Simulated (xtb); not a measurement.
# CH3FMoS2 (SMILES [CH3][Mo]([F])(=[S])=[S]): GFN1-xTB

Aim: the vertical singlet–triplet gap of CH3FMoS2 at GFN1-xTB, from 2 runs. 

The calculation is run with xtb 6.7.1.

### 1 The molecule

CH3FMoS2 has 8 atoms, charge 0, and is taken as a singlet. SMILES: `[CH3][Mo]([F])(=[S])=[S]`. Geometry: relaxed at PBE0-D4/def2-TZVP.

Bond lengths: C1–Mo2 2.080 Å, Mo2–F3 1.838 Å, Mo2–S4 2.090 Å, Mo2–S5 2.090 Å, C1–H6 1.095 Å, C1–H7 1.095 Å, C1–H8 1.090 Å. Some angles: C1–Mo2–F3 110.2°, C1–Mo2–S4 103.8°, C1–Mo2–S5 103.8°, F3–Mo2–S4 114.3°, F3–Mo2–S5 114.3°, S4–Mo2–S5 109.4°, Mo2–C1–H6 107.2°, Mo2–C1–H7 107.1°, Mo2–C1–H8 112.8°, H6–C1–H7 110.6°.

### 2 Energy and gradient at GFN1-xTB

coord

```
$coord angs
    -0.9300000    -0.0644000     0.5816000  C
     0.8656000    -0.0327000    -0.4681000  Mo
     1.9841000    -1.3560000     0.1449000  F
     0.2809000    -0.2557000    -2.4618000  S
     1.5825000     1.9072000    -0.1695000  S
    -1.3785000    -1.0506000     0.4255000  H
    -0.6880000     0.0866000     1.6384000  H
    -1.6246000     0.7084000     0.2529000  H
$end
```

Launch:

```console
$ xtb --grad --gfn 1 -- coord > xtb.out 2> xtb.err
```

Output:

```text
* xtb version 6.7.1
[...]
          :  # basis functions                  44          :
[...]
          :  # electrons                        32          :
[...]
          :  Hamiltonian                  GFN1-xTB          :
[...]
          :  net charge                          0          :
          :  unpaired electrons                  0          :
[...]
   *** convergence criteria satisfied after 11 iterations ***
[...]
         ::                     SUMMARY                     ::
         :::::::::::::::::::::::::::::::::::::::::::::::::::::
         :: total energy             -18.417375890142 Eh    ::
         :: gradient norm              0.074215626961 Eh/a0 ::
         :: HOMO-LUMO gap              2.546292794605 eV    ::
         ::.................................................::
         :: SCC energy               -18.550283968153 Eh    ::
         :: -> electrostatic           0.104168549810 Eh    ::
         :: repulsion energy           0.136946477756 Eh    ::
         :: dispersion energy         -0.004038399745 Eh    ::
         :: halogen bond corr.         0.000000000000 Eh    ::
         :: add. restraining           0.000000000000 Eh    ::
         :: total charge              -0.000000000000 e     ::
         :::::::::::::::::::::::::::::::::::::::::::::::::::::
[...]
        16        2.0000           -0.4279974             -11.6464 (HOMO)
        17                         -0.3344228              -9.1001 (LUMO)
[...]
     #   Z sym  total        # sym  WBO       # sym  WBO       # sym  WBO
 ---------------------------------------------------------------------------
     1   6 C    3.927 --     2 Mo   1.047     8 H    0.936     6 H    0.920
                             7 H    0.920
     2  42 Mo   6.733 --     4 S    2.293     5 S    2.293     1 C    1.047
                             3 F    0.927
     3   9 F    1.061 --     2 Mo   0.927
     4  16 S    2.544 --     2 Mo   2.293     5 S    0.140
     5  16 S    2.544 --     2 Mo   2.293     4 S    0.140
     6   1 H    0.994 --     1 C    0.920
     7   1 H    0.994 --     1 C    0.920
     8   1 H    0.995 --     1 C    0.936
 ---------------------------------------------------------------------------
[...]
          | TOTAL ENERGY              -18.417375890142 Eh   |
          | GRADIENT NORM               0.074215626961 Eh/α |
          | HOMO-LUMO GAP               2.546292794605 eV   |
           -------------------------------------------------
[...]
```

Standard error:

```text
normal termination of xtb
```

It took 0.042 s on 1 thread of Intel Xeon Platinum 8259CL at 2.50GHz (Skylake/Cascade Lake), shared host.

### 3 The triplet, same level

.CHRG

```
0
```

.UHF

```
2
```

coord

```
$coord
     -1.757445295902     -0.121698362426      1.099064714082  c
      1.635746933476     -0.061794044275     -0.884580798937  mo
      3.749405603870     -2.562468624993      0.273821315458  f
      0.530824068407     -0.483202970067     -4.652127773604  s
      2.990491592220      3.604085664886     -0.320308578124  s
     -2.604987462797     -1.985346266532      0.804078466028  h
     -1.300131573743      0.163650282393      3.096127282587  h
     -3.070049062067      1.338681986685      0.477911736918  h
$end
```

Launch:

```console
$ xtb coord --grad --gfn1 > coord.out
```

Output:

```text
* xtb version 6.7.1
[...]
[WARNING] Please study the warnings concerning your input carefully
-1- prog_main_parseArguments: The use of '--gfn1' is discouraged, please use '--gfn 1' next time
########################################################################
[...]
          :  # basis functions                  44          :
[...]
          :  # electrons                        32          :
[...]
          :  Hamiltonian                  GFN1-xTB          :
[...]
          :  net charge                          0          :
          :  unpaired electrons                  2          :
[...]
   *** convergence criteria satisfied after 15 iterations ***
[...]
         ::                     SUMMARY                     ::
         :::::::::::::::::::::::::::::::::::::::::::::::::::::
         :: total energy             -18.312515205830 Eh    ::
         :: gradient norm              0.096551860262 Eh/a0 ::
         :: HOMO-LUMO gap              0.350038197401 eV    ::
         ::.................................................::
         :: SCC energy               -18.445423283836 Eh    ::
         :: -> electrostatic           0.089700567115 Eh    ::
         :: repulsion energy           0.136946477751 Eh    ::
         :: dispersion energy         -0.004038399745 Eh    ::
         :: halogen bond corr.         0.000000000000 Eh    ::
         :: add. restraining           0.000000000000 Eh    ::
         :: total charge               0.000000000011 e     ::
         :::::::::::::::::::::::::::::::::::::::::::::::::::::
[...]
        17        0.9989           -0.3298690              -8.9762 (HOMO)
        18        0.0011           -0.3170054              -8.6262 (LUMO)
[...]
     #   Z sym  total        # sym  WBO       # sym  WBO       # sym  WBO
 ---------------------------------------------------------------------------
     1   6 c    3.905 --     2 mo   1.030     8 h    0.934     6 h    0.921
                             7 h    0.921
     2  42 mo   5.977 --     4 s    1.926     5 s    1.925     1 c    1.030
                             3 f    0.914
     3   9 f    1.049 --     2 mo   0.914
     4  16 s    2.312 --     2 mo   1.926     5 s    0.273
     5  16 s    2.312 --     2 mo   1.925     4 s    0.273
     6   1 h    0.996 --     1 c    0.921
     7   1 h    0.996 --     1 c    0.921
     8   1 h    0.997 --     1 c    0.934
 ---------------------------------------------------------------------------
[...]
          | TOTAL ENERGY              -18.312515205830 Eh   |
          | GRADIENT NORM               0.096551860262 Eh/α |
          | HOMO-LUMO GAP               0.350038197401 eV   |
           -------------------------------------------------
[...]
```

Standard error:

```text
normal termination of xtb
```

Wall time 0.05 s (1 thread of Intel Xeon Platinum 8259CL at 2.50GHz (Skylake/Cascade Lake), shared host).

### 4 What came out

At GFN1-xTB:

```
                                        quantity          value
                           singlet: total energy   -18.41738 Eh
                          singlet: dipole moment         3.90 D
                            singlet: HOMO energy      -11.65 eV
                            singlet: LUMO energy       -9.10 eV
                          singlet: HOMO–LUMO gap        2.55 eV
                      singlet: dispersion energy  -10.60 kJ/mol
               singlet: largest force on an atom     2.755 eV/Å
                           triplet: total energy   -18.31252 Eh
                          triplet: dipole moment         1.81 D
            triplet: HOMO energy (partly filled)       -8.98 eV
                            triplet: LUMO energy       -8.63 eV
                      triplet: dispersion energy  -10.60 kJ/mol
               triplet: largest force on an atom     3.123 eV/Å
vertical energy of the triplet above the singlet       2.853 eV
```

What this shows: The method runs without spin polarisation, so open shells lack the exchange term that lowers high spin: such gaps come out too high and can have the wrong sign. The largest force (singlet) is 2.75 eV/Å: the shape isn't a stationary point for this species at this level. At this shape the triplet lies 2.85 eV (275 kJ/mol) above the singlet. Mulliken charges (triplet) run from -0.42 on F3 to +0.86 on Mo2.
